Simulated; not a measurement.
Debugging the interaction energy of a dimer with the counterpoise correction of ClH₄NSi, SMILES N[SiH2]Cl (the DFT code, driven from Python).

`clh4nsi.py`:
```python
"""Interaction energy of two ClH4NSi molecules, with the counterpoise correction."""

import dft

FIRST = [
    ("N", (-0.7883, -0.2696, -0.6956)),
    ("Si", (0.5504, 0.0179, 0.2264)),
    ("Cl", (0.5739, -1.3561, 1.7122)),
    ("H", (-0.8955, 0.5835, -1.3253)),
    ("H", (-1.6402, -0.2542, -0.1059)),
    ("H", (0.4285, 1.3825, 0.8214)),
    ("H", (1.7715, -0.1041, -0.6334)),
]
SECOND = [
    ("N", (1.2306, -3.3989, -1.6199)),
    ("Si", (-0.4073, -3.5844, -1.532)),
    ("Cl", (-1.2492, -2.0748, -2.5847)),
    ("H", (1.6372, -4.062, -0.8913)),
    ("H", (1.5038, -2.4581, -1.2824)),
    ("H", (-0.8179, -3.4732, -0.1001)),
    ("H", (-0.7806, -4.9141, -2.1132)),
]

def energy(atoms, ghosts=()):
    molecule = dft.Crystal.molecule()
    for symbol, xyz in atoms:
        molecule = molecule.atom(symbol, xyz)
    calc = (
        molecule.calculation()
        .basis(gaussian="def2-SVPD")
        .correlation("mp2")
        .occupations("fermi_dirac", width=0.1)
    )
    deck = calc.input()
    if ghosts:
        deck = deck.set(dft.key.basis.gaussian.ghost_atoms, [{"symbol": s, "position_ang": list(xyz)} for s, xyz in ghosts])
    return dft.Session.from_dict(deck).plan().execute().report["free_energy_ev"]

# ghost atoms carry the functions of the partner
both = energy(FIRST + SECOND)
alone = energy(FIRST) + energy(SECOND)
ghosted = energy(FIRST, SECOND) + energy(SECOND, FIRST)
print(f"dimer {both:.6f} eV")
print(f"interaction, uncorrected   {(both - alone):8.3f} eV")
print(f"interaction, counterpoise  {(both - ghosted):8.3f} eV")
print(f"basis-set superposition    {(alone - ghosted):8.3f} eV")
```

```console
$ python clh4nsi.py
Traceback (most recent call last):
  File "clh4nsi.py", line 40, in <module>
    both = energy(FIRST + SECOND)
  File "clh4nsi.py", line 37, in energy
    return dft.Session.from_dict(deck).plan().execute().report["free_energy_ev"]
           ~~~~~~~~~~~~~~~~~~~~~~~~^^^^^^
dft.RefusalError: invalid value for `basis.gaussian`: such a run doesn't read scf.occupations; remove what it names
$ echo $?
1
```

Find the fault and give the corrected script.

The fault: in this program a Gaussian-basis run takes no smearing. The correction:

```diff
--- before
+++ after
@@ -31,3 +31,2 @@
         .correlation("mp2")
-        .occupations("fermi_dirac", width=0.1)
     )
```

With that change:

Output of `python clh4nsi.py`:
```text
dimer -43834.145295 eV
interaction, uncorrected      0.231 eV
interaction, counterpoise     0.460 eV
basis-set superposition       0.229 eV
```

Caveats:
- Total energies depend on the basis set; only differences at equal settings carry meaning.
- The dimer is a generated trial pose of unrelaxed monomers, not a minimum, so the figure is no binding energy, and the basis set is small.
- Wall time of the script: 34 s on 1 thread of Arm Neoverse V2, with other jobs on the host, peak memory 0.69 GiB.
